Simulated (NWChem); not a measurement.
Species: C3H7N; SMILES C=CCN

```xyz
11

C      0.0220     1.8531    -0.2341
C      0.2806     0.6824     0.3493
C     -0.5244    -0.5673     0.1682
N      0.3349    -1.6872    -0.1676
H     -0.8266     1.9771    -0.9155
H      0.6426     2.7343    -0.0506
H      1.1452     0.5798     1.0167
H     -1.0163    -0.8021     1.1304
H     -1.3448    -0.3663    -0.5541
H      0.7353    -1.5569    -1.0947
H     -0.1972    -2.5536    -0.1967
```
Atoms are numbered in this order, from 1.

Program: NWChem. Geometry optimised at PBE0/def2-SVP; all other runs use it. 

```csv
quantity,level,value
−ε(HOMO) (eV),PBE0/def2-SVP,[?]
dipole in solution (D) in water,"PBE0/def2-SVP, SMD",1.70
"vertical, lowest excitation, singlet (eV)","PBE0/def2-SVPD, TDA",[?]
"isotropic polarisability (bohr³), static",PBE0/def2-SVPD,48.8
dipole (D),PBE0/def2-SVP,1.31
highest harmonic frequency (cm⁻¹),PBE0/def2-SVP,[?]
```

### Question
Some entries are withheld; supply them.

### Answer

- −ε(HOMO) (eV), value: 6.69
- vertical, lowest excitation, singlet (eV), value: 5.92
- highest harmonic frequency (cm⁻¹), value: 3630
